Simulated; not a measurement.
# ClGaH₂Se with the probe Br-: a probe moved round a molecule

How does the energy of ClGaH₂Se (SMILES [Cl][GaH][SeH]) with the probe Br- change over two coordinates at once? A grid of runs gives the map.

The runs use an electronic-structure code; RKS PBE0-D4/def2-SVPD.

## 1. Where the work starts

SMILES `[Cl][GaH][SeH]`, 5 atoms, charge 0, spin multiplicity 1.

Atoms are counted from 1 here; the program's logs count them from 0.

Bond lengths: Cl1–Ga2 2.181 Å, Ga2–Se3 2.329 Å, Ga2–H4 1.559 Å, Se3–H5 1.487 Å. Angles: Cl1–Ga2–Se3 112.8°, Cl1–Ga2–H4 119.1°, Se3–Ga2–H4 128.0°, Ga2–Se3–H5 91.2°.

Geometry (Å):

```xyz
5
ClGaH2Se
Cl   -1.46800   -1.41759    1.57659
Ga   -0.43532   -0.39966   -0.05245
Se    1.19811    1.08061    0.69865
H    -0.84135   -0.71653   -1.52426
H     1.54656    1.45318   -0.69853
```

This geometry comes from a loose relaxation at PBE in a small basis, which is not shown.

## 2. The minimum at this level

File input.yaml:

```yaml
crystal:
  periodic: [false, false, false]
  atoms:
    - { symbol: Cl, position_ang: [-1.468004, -1.417592, 1.576595] }
    - { symbol: Ga, position_ang: [-0.435316, -0.399665, -0.052448] }
    - { symbol: Se, position_ang: [1.198106, 1.080612, 0.698651] }
    - { symbol: H, position_ang: [-0.841351, -0.716529, -1.524265] }
    - { symbol: H, position_ang: [1.546565, 1.453184, -0.698534] }
basis:
  gaussian: { orbitals: def2-SVPD }
hamiltonian:
  xc: pbe0
  dispersion: d4
output:
  forces: true
relax:
  f_tol: 0.003
  max_steps: 120
```

The run is started by

```
$ dft run input.yaml --threads 1 --pin off --max-ram 2560MiB --backend cpu --events-out ev --progress --plain --runs-dir out
```

Log:

```text
Warning: RAYON_NUM_THREADS=1 ignored (pool sized by the plan → 1); use --threads N
The last accepted step is kept in <dir> (removed where the run ends without a failure and the disk answers)
Engine: dft, aarch64-unknown-linux-gnu
Functional definition: PBE0
  parameter a = 0.25
  parameter kappa = 0.804
  parameter beta = 0.06672455060314922
  exchange = (1 - a)*pbe_x(kappa = kappa, mu = beta*pi^2/3) + a*exact_x
  correlation = pbe_c(beta = beta)
1232 factors; integrals over basis functions are off by at most 2.5e-4 eV
mean field evaluation 1: about -130247.1714 eV, gradient 2.5e1 eV
mean field evaluation 2: about -130246.4334 eV, gradient 3.3e1 eV
mean field evaluation 4: about -130248.3129 eV, gradient 4.8e-1 eV
mean field evaluation 8: about -130248.3179 eV, gradient 5.5e-2 eV
mean field evaluation 16: about -130248.3179 eV, gradient 3.7e-5 eV
mean field -130248.31793368 eV, -4786.5373985818 hartree, gradient 3.7e-5 eV, S^2 0.000000; 0 other end points of the search recorded, 0 dependent functions left out
the calculation of the forces begins
reference -130248.31797541 eV, -4786.5374001155 hartree; 42, 42 occupied and 80, 80 virtual orbitals, 1232 factors
relax step   1: F+E_penalty+E_count = -130248.43039029 eV  Δ(F+E_penalty+E_count) = +0.000e0 eV  max|allowed force component| = 3.719e-1 eV/Å  Δτ_max = 0.0000 Å  (26 SCF iters, accepted)
these checks for a lower state are left out or cut short: starts, cluster_reference, orbital_swaps, neighbouring_geometries, increment
1232 factors; integrals over basis functions are off by at most 2.6e-4 eV
mean field -130248.32490080 eV, -4786.5376546187 hartree, gradient 5.9e-5 eV, S^2 0.000000; 0 other end points of the search recorded, 0 dependent functions left out
the calculation of the forces begins
reference -130248.32494243 eV, -4786.5376561487 hartree; 42, 42 occupied and 80, 80 virtual orbitals, 1232 factors
relax step   2: F+E_penalty+E_count = -130248.43784331 eV  Δ(F+E_penalty+E_count) = -7.453e-3 eV  max|allowed force component| = 4.369e-2 eV/Å  Δτ_max = 0.0185 Å  (26 SCF iters, accepted)
these checks for a lower state are left out or cut short: starts, cluster_reference, orbital_swaps, neighbouring_geometries, increment
1232 factors; integrals over basis functions are off by at most 2.6e-4 eV
mean field -130248.32491375 eV, -4786.5376550948 hartree, gradient 5.9e-5 eV, S^2 0.000000; 0 other end points of the search recorded, 0 dependent functions left out
the calculation of the forces begins
reference -130248.32495538 eV, -4786.5376566248 hartree; 42, 42 occupied and 80, 80 virtual orbitals, 1232 factors
relax step   3: F+E_penalty+E_count = -130248.43800443 eV  Δ(F+E_penalty+E_count) = -1.611e-4 eV  max|allowed force component| = 8.396e-3 eV/Å  Δτ_max = 0.0078 Å  (26 SCF iters, accepted)
these checks for a lower state are left out or cut short: starts, cluster_reference, orbital_swaps, neighbouring_geometries, increment
1232 factors; integrals over basis functions are off by at most 2.6e-4 eV
mean field -130248.32503045 eV, -4786.5376593836 hartree, gradient 8.8e-5 eV, S^2 0.000000; 0 other end points of the search recorded, 0 dependent functions left out
the calculation of the forces begins
reference -130248.32507208 eV, -4786.5376609132 hartree; 42, 42 occupied and 80, 80 virtual orbitals, 1232 factors
relax step   4: F+E_penalty+E_count = -130248.43806310 eV  Δ(F+E_penalty+E_count) = -5.867e-5 eV  max|allowed force component| = 2.160e-3 eV/Å  Δτ_max = 0.0037 Å  (20 SCF iters, accepted)
1232 factors; integrals over basis functions are off by at most 2.6e-4 eV
mean field evaluation 32: about -130248.3250 eV, gradient 8.8e-5 eV
mean field -130248.32503045 eV, -4786.5376593836 hartree, gradient 8.8e-5 eV, S^2 0.000000; 1 other end points of the search recorded, 0 dependent functions left out
the calculation of the forces begins
reference -130248.32507208 eV, -4786.5376609132 hartree; 42, 42 occupied and 80, 80 virtual orbitals, 1232 factors
Total energy: -130248.43810472 eV, -4786.5418147862 hartree
Atom 0 at    -1.459366    -1.408824     1.566314 Å, force     0.000443     0.000705    -0.000378 eV/Å
Atom 1 at    -0.434770    -0.399267    -0.048430 Å, force    -0.002160    -0.002071     0.001267 eV/Å
Atom 2 at     1.188171     1.070974     0.687673 Å, force     0.001502     0.000743     0.001340 eV/Å
Atom 3 at    -0.834002    -0.710594    -1.513024 Å, force     0.000562     0.000324    -0.001283 eV/Å
Atom 4 at     1.539967     1.447721    -0.692535 Å, force    -0.000347     0.000299    -0.000947 eV/Å
Dipole moment:     0.168808     0.172861    -0.437373 e Å
```

Run time: 38 s. Hardware: 1 thread of Arm Neoverse V2, shared host; peak memory 0.32 GiB.

The steps of the relaxation:

| step | energy from step 1 (eV) | largest force component (eV/Å) |
| --- | --- | --- |
| 1 | 0.0000 | 0.3719 |
| 2 | -0.0075 | 0.0437 |
| 3 | -0.0076 | 0.0084 |
| 4 | -0.0077 | 0.0022 |

Close pairs (by a distance rule), those that changed most:

| bond | before (Å) | after (Å) | change (Å) |
| --- | --- | --- | --- |
| Ga2–Se3 | 2.329 | 2.310 | -0.019 |
| Cl1–Ga2 | 2.181 | 2.162 | -0.018 |
| Se3–H5 | 1.487 | 1.473 | -0.014 |
| Ga2–H4 | 1.559 | 1.550 | -0.010 |

## 3. Reference: Br− by itself, as typed

File input.yaml:

```yaml
crystal:
  periodic: [false, false, false]
  atoms:
    - { symbol: Br, position_ang: [0.0, 0.0, 0.0] }
total_charge: -1
basis:
  gaussian: { orbitals: def2-SVPD }
hamiltonian:
  xc: pbe0
```

The run is started by

```
$ dft run input.yaml --threads 1 --pin off --max-ram 2560MiB --backend cpu --events-out ev --progress --plain --runs-dir out
```

Log:

```text
Warning: RAYON_NUM_THREADS=1 ignored (pool sized by the plan → 1); use --threads N
[... 7 set-up lines as earlier in the session ...]
276 factors; integrals over basis functions are off by at most 5.7e-5 eV
mean field evaluation 1: about -70030.5164 eV, gradient 2.9e1 eV
mean field evaluation 2: about -70030.5257 eV, gradient 3.2e1 eV
mean field evaluation 4: about -70032.1093 eV, gradient 1.9e-1 eV
mean field evaluation 8: about -70032.1111 eV, gradient 3.2e-4 eV
mean field -70032.11113746 eV, -2573.6326148317 hartree, gradient 9.8e-6 eV, S^2 0.000000; 0 other end points of the search recorded, 0 dependent functions left out
reference -70032.11115424 eV, -2573.6326154484 hartree; 18, 18 occupied and 23, 23 virtual orbitals, 276 factors
Total energy: -70032.11115424 eV, -2573.6326154484 hartree
```

It took 0.37 s on 1 thread of Arm Neoverse V2, shared host; peak memory 0.067 GiB.

## 4. Setting up the map

The probe is moved over the molecule's main plane (x and y are the axes of that plane, centred on the molecule).

The axes are (1) x of the probe's Br atom: 11 values from −6.05 Å; (2) y of the probe's Br atom: 9 values from −4.84 Å.

Nothing else is relaxed (molecule and probe rigid). Energies count from molecule and probe far apart, each relaxed in its own basis (no counterpoise correction). Points are written as (first, second).

The probe Br- moves over a plane: the molecule's main plane. The molecule is turned into the frame of its main axes, as the inputs below show.

Of the runs on the grid, 3 are shown in the steps below; the others differ only in the two coordinates.

## 5. The run at (−2.42 Å, −3.63 Å)

File input.yaml:

```yaml
crystal:
  periodic: [false, false, false]
  atoms:
    - { symbol: Cl, position_ang: [1.831545, 0.432832, 0.0] }
    - { symbol: Ga, position_ang: [0.069038, -0.820151, 0.0] }
    - { symbol: Se, position_ang: [-1.900584, 0.387319, 0.0] }
    - { symbol: H, position_ang: [0.233098, -2.36107, 8.8e-05] }
    - { symbol: H, position_ang: [-2.710399, -0.843482, -0.001613] }
    - { symbol: Br, position_ang: [-2.42, -3.63, 0.0] }
total_charge: -1
basis:
  gaussian: { orbitals: def2-SVPD }
hamiltonian:
  xc: pbe0
  dispersion: d4
output:
  forces: true
```

The run is started by

```
$ dft run input.yaml --threads 1 --pin off --max-ram 2560MiB --backend cpu --events-out ev --progress --plain --runs-dir out
```

Log:

```text
Warning: RAYON_NUM_THREADS=1 ignored (pool sized by the plan → 1); use --threads N
[... 7 set-up lines as earlier in the session ...]
1548 factors; integrals over basis functions are off by at most 1.5e-3 eV
mean field evaluation 1: about -200279.5182 eV, gradient 2.8e1 eV
mean field evaluation 2: about -200278.5336 eV, gradient 3.8e1 eV
mean field evaluation 4: about -200281.1052 eV, gradient 7.5e-1 eV
mean field evaluation 8: about -200281.1119 eV, gradient 8.2e-2 eV
mean field evaluation 16: about -200281.1119 eV, gradient 4.0e-5 eV
mean field -200281.11194906 eV, -7360.1951087143 hartree, gradient 4.0e-5 eV, S^2 0.000000; 0 other end points of the search recorded, 0 dependent functions left out
the calculation of the forces begins
reference -200281.11198563 eV, -7360.1951100583 hartree; 60, 60 occupied and 103, 103 virtual orbitals, 1548 factors
Total energy: -200281.28866234 eV, -7360.2016028075 hartree
Atom 0 at     1.831545     0.432832     0.000000 Å, force     0.532337     0.470022     0.000198 eV/Å
Atom 1 at     0.069038    -0.820151     0.000000 Å, force    -0.773323    -0.789022    -0.000016 eV/Å
Atom 2 at    -1.900584     0.387319     0.000000 Å, force     0.120835     0.471294    -0.000466 eV/Å
Atom 3 at     0.233098    -2.361070     0.000088 Å, force     0.144276     0.126584    -0.000144 eV/Å
Atom 4 at    -2.710399    -0.843482    -0.001613 Å, force     0.035005    -0.485093     0.000751 eV/Å
Atom 5 at    -2.420000    -3.630000     0.000000 Å, force    -0.059130     0.206215    -0.000322 eV/Å
Dipole moment:     0.725244     1.397211    -0.000053 e Å
```

Wall time 17 s (1 thread of Arm Neoverse V2, shared host); peak memory 0.5 GiB.

Energy on the map's scale: −17 kcal/mol.

## 6. Grid point (1.21 Å, −3.63 Å)

Edit input.yaml of step 5 so:

```diff
@@ -8,3 +8,3 @@
     - { symbol: H, position_ang: [-2.710399, -0.843482, -0.001613] }
-    - { symbol: Br, position_ang: [-2.42, -3.63, 0.0] }
+    - { symbol: Br, position_ang: [1.21, -3.63, 0.0] }
 total_charge: -1
```

The run is started by

```
$ dft run input.yaml --threads 1 --pin off --max-ram 2560MiB --backend cpu --events-out ev --progress --plain --runs-dir out
```

Log:

```text
Warning: RAYON_NUM_THREADS=1 ignored (pool sized by the plan → 1); use --threads N
[... 7 set-up lines as earlier in the session ...]
1546 factors; integrals over basis functions are off by at most 1.2e-3 eV
mean field evaluation 1: about -200279.0556 eV, gradient 2.4e1 eV
mean field evaluation 2: about -200278.4799 eV, gradient 3.1e1 eV
mean field evaluation 4: about -200279.9288 eV, gradient 3.7e-1 eV
mean field evaluation 8: about -200279.9377 eV, gradient 2.8e-2 eV
mean field evaluation 16: about -200279.9377 eV, gradient 6.6e-5 eV
mean field -200279.93773293 eV, -7360.1519570677 hartree, gradient 6.6e-5 eV, S^2 0.000000; 0 other end points of the search recorded, 0 dependent functions left out
the calculation of the forces begins
reference -200279.93776931 eV, -7360.1519584046 hartree; 60, 60 occupied and 103, 103 virtual orbitals, 1546 factors
Total energy: -200280.11725774 eV, -7360.1585544828 hartree
Atom 0 at     1.831545     0.432832     0.000000 Å, force     0.838554     0.959167     0.000253 eV/Å
Atom 1 at     0.069038    -0.820151     0.000000 Å, force    -0.743315     0.786912    -0.000318 eV/Å
Atom 2 at    -1.900584     0.387319     0.000000 Å, force    -1.335208     1.316000    -0.000402 eV/Å
Atom 3 at     0.233098    -2.361070     0.000088 Å, force    -0.735947     0.097066    -0.000029 eV/Å
Atom 4 at    -2.710399    -0.843482    -0.001613 Å, force     0.169018     0.004726     0.000544 eV/Å
Atom 5 at     1.210000    -3.630000     0.000000 Å, force     1.806899    -3.163871    -0.000049 eV/Å
Dipole moment:    -0.582812     0.459911    -0.000057 e Å
```

Run time: 14 s. Hardware: 1 thread of Arm Neoverse V2, shared host; peak memory 0.5 GiB.

On the map this point reads 10 kcal/mol.

## 7. Grid point (−1.21 Å, 4.84 Å)

Edit input.yaml of step 6 so:

```diff
@@ -8,3 +8,3 @@
     - { symbol: H, position_ang: [-2.710399, -0.843482, -0.001613] }
-    - { symbol: Br, position_ang: [1.21, -3.63, 0.0] }
+    - { symbol: Br, position_ang: [-1.21, 4.84, 0.0] }
 total_charge: -1
```

The run is started by

```
$ dft run input.yaml --threads 1 --pin off --max-ram 2560MiB --backend cpu --events-out ev --progress --plain --runs-dir out
```

Log:

```text
Warning: RAYON_NUM_THREADS=1 ignored (pool sized by the plan → 1); use --threads N
[... 7 set-up lines as earlier in the session ...]
1548 factors; integrals over basis functions are off by at most 1.5e-3 eV
mean field evaluation 1: about -200278.7822 eV, gradient 2.8e1 eV
mean field evaluation 2: about -200241.7974 eV, gradient 8.0e1 eV
mean field evaluation 4: about -200280.3908 eV, gradient 3.4e0 eV
mean field evaluation 8: about -200280.4679 eV, gradient 1.9e-1 eV
mean field evaluation 16: about -200280.4680 eV, gradient 3.7e-5 eV
mean field -200280.46800103 eV, -7360.1714440607 hartree, gradient 3.7e-5 eV, S^2 0.000000; 0 other end points of the search recorded, 0 dependent functions left out
the calculation of the forces begins
reference -200280.46804316 eV, -7360.1714456090 hartree; 60, 60 occupied and 103, 103 virtual orbitals, 1548 factors
Total energy: -200280.61416299 eV, -7360.1768154138 hartree
Atom 0 at     1.831545     0.432832     0.000000 Å, force     0.068785    -0.123994     0.000206 eV/Å
Atom 1 at     0.069038    -0.820151     0.000000 Å, force    -0.216834     0.308196    -0.000011 eV/Å
Atom 2 at    -1.900584     0.387319     0.000000 Å, force     0.110463     0.215278    -0.000509 eV/Å
Atom 3 at     0.233098    -2.361070     0.000088 Å, force     0.058196    -0.113783    -0.000200 eV/Å
Atom 4 at    -2.710399    -0.843482    -0.001613 Å, force     0.007701    -0.176801     0.000455 eV/Å
Atom 5 at    -1.210000     4.840000     0.000000 Å, force    -0.028311    -0.108895     0.000059 eV/Å
Dipole moment:     0.164014    -3.462326    -0.000164 e Å
```

Run time: 15 s. Hardware: 1 thread of Arm Neoverse V2, shared host; peak memory 0.49 GiB.

That is −1.5 kcal/mol from the zero.

## 8. All points together

80 points were computed, and 19 have no value (skipped by design, atoms too close, or no result). Energies in kcal/mol, from molecule and probe far apart, each relaxed in its own basis (no counterpoise correction):

| y of the probe's Br atom (Å) ↓, x of the probe's Br atom (Å) → | −6.05 | −4.84 | −3.63 | −2.42 | −1.21 | 0.00 | 1.21 | 2.42 | 3.63 | 4.84 | 6.05 |
| --- | --- | --- | --- | --- | --- | --- | --- | --- | --- | --- | --- |
| 4.84 | −1 | −1 | −2 | −2 | −1 | 0 | 1 | 2 | 2 | 2 | 2 |
| 3.63 | −2 | −4 | −5 | −4 | −5 | −3 | 2 | 3 | 1 | 1 | 2 |
| 2.42 | −4 | −8 | 6 | 91 | 67 | 20 | 115 | 98 | 12 | 1 | 1 |
| 1.21 | −7 | −9 | – | – | – | 312 | – | – | 117 | 2 | 1 |
| 0.00 | −9 | −6 | – | – | – | – | – | – | 181 | 5 | 1 |
| −1.21 | −9 | −14 | – | – | – | – | – | – | 42 | 2 | 1 |
| −2.42 | −8 | −16 | −17 | 16 | 135 | – | – | 12 | −2 | −1 | 0 |
| −3.63 | −6 | −10 | −15 | −17 | −3 | 53 | 10 | −8 | −4 | −1 | 0 |
| −4.84 | −4 | −6 | −8 | −10 | −11 | −12 | −10 | −6 | −3 | −1 | 0 |

The largest force on an atom (eV/Å) at each point:

| y of the probe's Br atom (Å) ↓, x of the probe's Br atom (Å) → | −6.05 | −4.84 | −3.63 | −2.42 | −1.21 | 0.00 | 1.21 | 2.42 | 3.63 | 4.84 | 6.05 |
| --- | --- | --- | --- | --- | --- | --- | --- | --- | --- | --- | --- |
| 4.84 | 0.4 | 0.4 | 0.5 | 0.4 | 0.4 | 0.4 | 0.5 | 0.6 | 0.6 | 0.5 | 0.4 |
| 3.63 | 0.5 | 0.6 | 0.7 | 0.7 | 0.6 | 0.6 | 0.8 | 0.9 | 0.8 | 0.7 | 0.6 |
| 2.42 | 0.6 | 0.8 | 2.2 | 12.3 | 10.4 | 3.3 | 13.4 | 11.7 | 1.8 | 0.9 | 0.7 |
| 1.21 | 0.7 | 0.9 | – | – | – | 19.7 | – | – | 14.8 | 1.0 | 0.8 |
| 0.00 | 0.7 | 1.3 | – | – | – | – | – | – | 20.2 | 1.0 | 0.8 |
| −1.21 | 0.7 | 1.5 | – | – | – | – | – | – | 5.6 | 1.0 | 0.7 |
| −2.42 | 0.6 | 0.9 | 2.9 | 5.7 | 15.9 | – | – | 2.6 | 1.2 | 0.8 | 0.6 |
| −3.63 | 0.5 | 0.7 | 0.9 | 1.1 | 1.9 | 11.5 | 3.6 | 0.9 | 0.8 | 0.6 | 0.5 |
| −4.84 | 0.4 | 0.5 | 0.6 | 0.8 | 0.8 | 0.7 | 0.7 | 0.7 | 0.6 | 0.5 | 0.4 |

## 9. Outcome

```
                                            quantity                                                                          value
                                        lowest point                       (−2.42 Å, −3.63 Å) [nearest 2 H at 2.87 Å], −17 kcal/mol
highest computed point (blank points may lie higher)                                (0.00 Å, 1.21 Å), 329 kcal/mol above the lowest
                     largest force on an atom (eV/Å)  0.4 at (−6.05 Å, 4.84 Å) to 20.2 at (3.63 Å, 0.00 Å); 1.1 at the lowest point
                             time for the whole task                                                24 min on 1 thread, shared host
```

In words: The grid is coarse, so the lowest point of the scanned range may lie between grid points; coordinates that were held can hide deeper minima. The highest computed point, (0.00 Å, 1.21 Å) [nearest 1 Cl and 1 Ga and 1 Se at 2.03 Å], lies 329 kcal/mol above the lowest. Between some neighbouring points the energy changes steeply, from close contacts of the rigid frames or a change of state; the map doesn't tell which. No counterpoise correction was made, so wells between separate parts tend to come out somewhat too deep.
